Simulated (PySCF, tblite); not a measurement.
# C3H8GeO2Si: geometry, infrared bands and NMR shifts

Wanted: the infrared bands and NMR shifts of C3H8GeO2Si (`C=C[Si@@H]([GeH3])OC=O`), by calculation.

The runs use tblite 0.8.0 and PySCF 2.14.0, with density-fitted response routines of our own; the level of theory stands in each step. All values are computed, except where a source is named. Atoms count from 0, in the outputs and in this text.

## (1) The starting structure

15 atoms, charge 0, multiplicity 1; geometry from: force field or distance geometry start.

Bonds of the start (Å): C0–C1 1.32, C1–Si2 1.84, Si2–Ge3 2.33, Si2–O4 1.74, O4–C5 1.39, C5–O6 1.26, C0–H7 1.08, C0–H8 1.09, C1–H9 1.10, Si2–H10 1.48, Ge3–H11 1.55, Ge3–H12 1.53, Ge3–H13 1.56, C5–H14 1.08.

## (2) Optimising the geometry with GFN2-xTB

The job: settings as JSON, then the geometry in Å.

```
{"job": {"kind": "relax", "xc": "GFN2-xTB", "basis": "xTB"}, "charge": 0, "multiplicity": 1}
C     -1.751800    -1.754000     0.324700
C     -0.462700    -1.481000     0.217200
Si     0.169000    -0.138900    -0.869900
Ge    -0.747500     1.896100    -0.218300
O      1.902400    -0.059500    -0.791900
C      2.609300     0.177300     0.377100
O      2.024900     0.346400     1.477400
H     -2.097100    -2.543300     0.981600
H     -2.488000    -1.183800    -0.236400
H      0.253200    -2.068800     0.803100
H     -0.255700    -0.416300    -2.258100
H     -2.295600     1.807500    -0.301500
H     -0.228200     3.016800    -1.126000
H     -0.327700     2.182800     1.251400
H      3.690900     0.226500     0.347800
```

On the command line:

```console
$ OMP_NUM_THREADS=1 python probes_run.py task.json out
```

The driver reads the jobs from task.json and runs them one after another.

What it wrote:

```text
step      E/eV     max force
  0    -605.99072    4.515
  1    -606.18107    4.653
  2    -606.32727    1.019
  3    -606.37683    0.753
  4    -606.48955    0.656
  5    -606.51787    0.536
  6    -606.55893    0.543
  7    -606.57583    0.395
  8    -606.60809    0.573
  9    -606.62924    0.402
 10    -606.63920    0.288
 11    -606.64729    0.219
 12    -606.65267    0.195
 13    -606.65581    0.124
 14    -606.65772    0.106
 15    -606.65924    0.112
 16    -606.66055    0.108
 17    -606.66181    0.117
 18    -606.66324    0.107
 19    -606.66481    0.106
 20    -606.66616    0.108
 21    -606.66711    0.077
 22    -606.66795    0.082
 23    -606.66908    0.096
 24    -606.67091    0.138
 25    -606.67360    0.171
 26    -606.67696    0.214
 27    -606.68058    0.184
 28    -606.68406    0.149
 29    -606.68730    0.171
 30    -606.68950    0.207
 31    -606.68878    0.600
 32    -606.69330    0.145
 33    -606.69532    0.117
 34    -606.69929    0.340
 35    -606.70174    0.252
 36    -606.70400    0.342
 37    -606.70617    0.105
 38    -606.70859    0.217
 39    -606.71233    0.336
 40    -606.71682    0.184
 41    -606.71969    0.724
 42    -606.72572    0.254
 43    -606.73322    0.311
 44    -606.74444    1.391
 45    -606.75581    0.495
 46    -606.76649    0.249
 47    -606.77211    0.560
 48    -606.77651    0.252
 49    -606.78154    0.214
 50    -606.78667    0.175
 51    -606.79106    0.186
 52    -606.79528    0.214
 53    -606.79940    0.321
 54    -606.80472    0.235
 55    -606.80932    0.152
 56    -606.81239    0.132
 57    -606.81471    0.120
 58    -606.81744    0.156
 59    -606.81963    0.137
 60    -606.82140    0.127
 61    -606.82254    0.077
 62    -606.82350    0.149
 63    -606.82445    0.085
 64    -606.82543    0.081
 65    -606.82622    0.069
 66    -606.82672    0.058
 67    -606.82725    0.071
 68    -606.82771    0.077
 69    -606.82821    0.078
 70    -606.82874    0.076
 71    -606.82936    0.077
 72    -606.83000    0.070
 73    -606.83057    0.053
 74    -606.83098    0.043
 75    -606.83130    0.046
 76    -606.83168    0.049
 77    -606.83229    0.066
 78    -606.83316    0.081
 79    -606.83399    0.060
 80    -606.83446    0.053
 81    -606.83466    0.037
 82    -606.83481    0.028
 83    -606.83503    0.039
 84    -606.83528    0.042
 85    -606.83551    0.040
 86    -606.83567    0.040
 87    -606.83581    0.034
 88    -606.83597    0.043
 89    -606.83615    0.049
 90    -606.83631    0.035
 91    -606.83644    0.030
 92    -606.83655    0.025
 93    -606.83668    0.030
 94    -606.83682    0.033
 95    -606.83692    0.020
 96    -606.83696    0.020
 97    -606.83698    0.018
 98    -606.83700    0.016
 99    -606.83704    0.023
100    -606.83712    0.029
101    -606.83723    0.024
102    -606.83732    0.026
103    -606.83737    0.020
104    -606.83740    0.018
105    -606.83744    0.021
106    -606.83749    0.018
107    -606.83756    0.027
108    -606.83764    0.035
109    -606.83776    0.035
110    -606.83792    0.038
111    -606.83807    0.028
112    -606.83815    0.014
113    -606.83818    0.012
114    -606.83818    0.008
```

The steps of the relaxation: (not every step is listed)

```
step  energy from step 0 (eV)  largest force (eV/Å)
   0                   0.0000                4.5152
   1                  -0.1903                4.6525
   2                  -0.3365                1.0189
   3                  -0.3861                0.7526
   4                  -0.4988                0.6560
   5                  -0.5272                0.5359
   6                  -0.5682                0.5429
   7                  -0.5851                0.3945
   8                  -0.6174                0.5730
  18                  -0.6725                0.1074
  28                  -0.6933                0.1487
  38                  -0.7179                0.2171
  48                  -0.7858                0.2522
  58                  -0.8267                0.1564
  68                  -0.8370                0.0773
  78                  -0.8424                0.0813
  88                  -0.8452                0.0435
  98                  -0.8463                0.0157
 108                  -0.8469                0.0345
 109                  -0.8470                0.0354
 110                  -0.8472                0.0383
 111                  -0.8474                0.0282
 112                  -0.8474                0.0143
 113                  -0.8475                0.0122
 114                  -0.8475                0.0081
```

Close pairs (by a distance rule), those that changed most:

```
   bond  before (Å)  after (Å)  change (Å)
  O4–C5       1.386      1.296      -0.090
Ge3–H13       1.555      1.493      -0.062
  C5–O6       1.257      1.199      -0.058
 Si2–O4       1.737      1.692      -0.045
 C1–Si2       1.839      1.883      +0.044
Ge3–H12       1.533      1.491      -0.042
Ge3–H11       1.553      1.514      -0.039
 C5–H14       1.083      1.106      +0.023
```

The next job starts from the end point, and lists it.

## (3) Infrared spectrum with GFN2-xTB

The job: settings as JSON, then the geometry in Å.

```
{"job": {"kind": "ir", "xc": "GFN2-xTB", "basis": "xTB"}, "charge": 0, "multiplicity": 1}
C     -1.870868    -1.831134     0.391033
C     -0.582251    -1.760895     0.095368
Si     0.193625    -0.275900    -0.763523
Ge    -0.604041     1.794137    -0.056837
O      1.828182    -0.416707    -0.348430
C      2.505464     0.528648     0.224015
O      2.094125     1.611155     0.534682
H     -2.314412    -2.689651     0.871492
H     -2.543995    -1.018673     0.161555
H      0.058358    -2.598456     0.346643
H      0.299924    -0.487575    -2.211345
H     -2.077676     1.919038    -0.379666
H      0.002675     2.987990    -0.711803
H     -0.546101     2.022996     1.417293
H      3.552577     0.223018     0.407613
```

What it wrote:

```text
mode    cm-1     km/mol
  1      10.4      0.39
  2      56.4      0.69
  3      88.5      0.83
  4     133.9      8.12
  5     152.2      0.16
  6     211.4      5.46
  7     220.6     15.45
  8     265.4     19.94
  9     330.7      3.09
 10     359.6     10.99
 11     420.1     59.66
 12     467.6     37.40
 13     492.1      3.59
 14     611.0    331.95
 15     630.0     75.28
 16     675.9     27.36
 17     732.7    154.92
 18     741.2    283.39
 19     810.4    232.85
 20     871.0    148.78
 21     903.5    130.17
 22     921.3     13.18
 23     946.3      5.47
 24     999.3      6.78
 25    1016.3     18.88
 26    1228.4    350.38
 27    1253.1      3.78
 28    1364.4     16.29
 29    1412.0      3.58
 30    1662.5     12.13
 31    1751.2    445.93
 32    1904.7    353.32
 33    2031.4    322.15
 34    2079.7    400.13
 35    2209.1    335.70
 36    2795.5    123.99
 37    3022.9     22.25
 38    3070.0     22.02
 39    3092.5     46.26
```

Which atoms move in the most intense modes:

```
cm⁻¹  km/mol                      atoms
 611   331.9                   H10 67 %
 741   283.4  O4 34 %, O6 24 %, C5 21 %
1228   350.4           O4 49 %, C5 40 %
1751   445.9           C5 60 %, O6 38 %
1905   353.3                   H11 90 %
2031   322.1         H13 60 %, H12 30 %
2080   400.1         H12 64 %, H13 34 %
2209   335.7                   H10 97 %
```

## (4) Nuclear shieldings: PBE0/pcSseg-1

The job, as its differences from that of step 3:

```diff
@@ -1,2 +1,2 @@
-{"job": {"kind": "ir", "xc": "GFN2-xTB", "basis": "xTB"}, "charge": 0, "multiplicity": 1}
+{"job": {"kind": "nmr", "xc": "PBE0", "basis": "pcSseg-1"}, "charge": 0, "multiplicity": 1}
 C     -1.870868    -1.831134     0.391033
```

With the program's defaults for keys left out, this is: GIAO PBE0/pcSseg-1 NMR shielding, non-relativistic, gas phase.

What it wrote:

```text
coarse grid: 59504 points
cycle   1  E = -2634.9526242026  dE =  3.421e-01  |g| = 1.232e+00  |ddm| = 3.645e+00
cycle   2  E = -2634.6439046268  dE =  3.087e-01  |g| = 1.746e+00  |ddm| = 1.719e+00
cycle   3  E = -2635.1181786594  dE = -4.743e-01  |g| = 3.893e-01  |ddm| = 1.292e+00
cycle   4  E = -2635.1425518366  dE = -2.437e-02  |g| = 1.161e-01  |ddm| = 2.803e-01
cycle   5  E = -2635.1445863715  dE = -2.035e-03  |g| = 3.834e-02  |ddm| = 9.003e-02
cycle   6  E = -2635.1448272018  dE = -2.408e-04  |g| = 6.709e-03  |ddm| = 2.834e-02
cycle   7  E = -2635.1448347574  dE = -7.556e-06  |g| = 2.407e-03  |ddm| = 7.106e-03
final grid: 123984 points
cycle   8  E = -2635.1448228258  dE =  2.844e-06  |g| = 4.228e-03  |ddm| = 4.788e-03
cycle   9  E = -2635.1448132142  dE =  9.612e-06  |g| = 7.643e-03  |ddm| = 7.968e-03
cycle  10  E = -2635.1448271332  dE = -1.392e-05  |g| = 3.777e-04  |ddm| = 5.148e-03
cycle  11  E = -2635.1448271577  dE = -2.455e-08  |g| = 7.615e-05  |ddm| = 2.584e-04
cycle  12  E = -2635.1448271590  dE = -1.274e-09  |g| = 2.016e-05  |ddm| = 8.454e-05
cycle  13  E = -2635.1448271590  dE = -5.275e-11  |g| = 3.658e-06  |ddm| = 1.193e-05
converged SCF energy = -2635.1448271590

GIAO shielding tensors (ppm)
atom      isotropic    diamagn.    paramagn.     s11        s22        s33       span
  0 C       41.359     254.844    -213.485    -86.464     40.769    169.771    256.235
  1 C       42.988     262.590    -219.602    -72.384     37.912    163.437    235.821
  2 Si     359.507     881.952    -522.445    316.533    362.753    399.235     82.702
  3 Ge    1690.390    2759.864   -1069.475   1679.187   1688.747   1703.236     24.049
  4 O      133.195     401.911    -268.716    -14.216    170.052    243.748    257.964
  5 C       20.514     245.041    -224.528    -76.629     58.396     79.774    156.403
  6 O     -113.274     404.068    -517.342   -402.118   -198.542    260.838    662.956
  7 H       25.129      28.630      -3.501     22.087     24.751     28.548      6.460
  8 H       25.498      32.612      -7.114     21.434     24.708     30.353      8.919
  9 H       24.907      31.191      -6.284     22.809     24.474     27.437      4.628
 10 H       26.234      29.446      -3.213     22.892     24.453     31.356      8.465
 11 H       28.465      30.932      -2.468     21.489     23.107     40.798     19.309
 12 H       27.986      30.562      -2.575     21.240     22.998     39.720     18.480
 13 H       28.093      31.535      -3.442     21.879     23.082     39.317     17.438
 14 H       23.548      25.126      -1.578     18.645     23.214     28.784     10.138
```

Run time: 62 s. Hardware: 1 thread of Arm Neoverse N1, shared host; peak memory 0.78 GiB.

The references, computed at this level on geometries of the same kind, shield at (ppm): 1H TMS 31.72, 13C TMS 186.9, 29Si TMS 349.2, 17O H2O 336.1, 73Ge GeMe4 1331. Their shielding less the atom's gives the shift. The references are single molecules in the gas phase, so shifts against H2O, NH3, PH3, H3PO4 or CFCl3 are not on the usual liquid scales and can be off by tens of ppm. Atoms listed in one row are averaged.

```
        atoms                               environment  σ (ppm)  δ (ppm)
           C5                           carbonyl carbon     20.5    166.4
           C0                      terminal =CH2 carbon     41.4    145.6
           C1                                 alkene CH     43.0    143.9
          H14             hydrogen on a carbonyl carbon    23.55     8.17
           H9                  hydrogen on an alkene CH    24.91     6.81
           H7        hydrogen on a terminal =CH2 carbon    25.13     6.59
           H8        hydrogen on a terminal =CH2 carbon    25.50     6.22
          H10  hydrogen on a silicon bonded to C, Ge, O    26.23     5.48
H11, H12, H13      hydrogen on a germanium bonded to Si    28.18     3.54
          Si2             silicon bonded to C, Ge, O, H    359.5    -10.3
          Ge3               germanium bonded to Si, 3 H     1690     -359
           O6                           carbonyl oxygen   -113.3    449.4
           O4                    oxygen bonded to C, Si    133.2    202.9
```

Charges from the same density, by scheme (e):

```
atoms  Mulliken    IAO  Hirshfeld  ESP fit
   C0     -0.15  -0.27      -0.08    -0.37
   C1     -0.49  -0.43      -0.14    -0.27
  Si2      0.93   0.84       0.34     0.59
  Ge3     -0.21   0.19       0.18     0.05
   O4     -0.55  -0.55      -0.18    -0.50
   C5      0.46   0.41       0.19     0.70
   O6     -0.42  -0.45      -0.22    -0.53
```

Mayer bond orders: C0–C1 1.98, C1–Si2 0.89, Si2–Ge3 0.91, Si2–O4 0.76, O4–C5 1.16, C5–O6 1.91.

## (5) Summary of results

| quantity | value |
| --- | --- |
| strongest single infrared mode (GFN2-xTB) | 1751 cm⁻¹, 446 km/mol |
| zero-point energy (GFN2-xTB) | 60.0 kcal/mol |
| 13C shifts against TMS (PBE0/pcSseg-1) | 166.4, 145.6, 143.9 ppm |
| 1H shifts against TMS (PBE0/pcSseg-1, means over atoms taken as alike) | 8.17, 6.81, 6.59, 6.22, 5.48, 3.54 ppm |
| 29Si shifts against TMS (PBE0/pcSseg-1) | -10.3 ppm |
| 73Ge shifts against GeMe4 (PBE0/pcSseg-1) | -359 ppm |
| 17O shifts against H2O (PBE0/pcSseg-1) | 449.4, 202.9 ppm |

What this shows: Over 114 steps the energy fell by 0.847 eV; of the close pairs, O4–C5 changed most, 1.386 to 1.296 Å. No mode is imaginary among the 39: a minimum at this level. The strongest single mode, at 1751 cm⁻¹, moves mainly C5 and O6. GFN2-xTB is a fitted tight-binding method: band positions and strengths are rough. Its intensities can rank the bands wrongly. At PBE0/pcSseg-1: The widest tensor belongs to O6: span 663 ppm, with a paramagnetic part of -517 ppm. Spin-orbit coupling is left out, which matters for shieldings and couplings at and beside the heavy atoms.
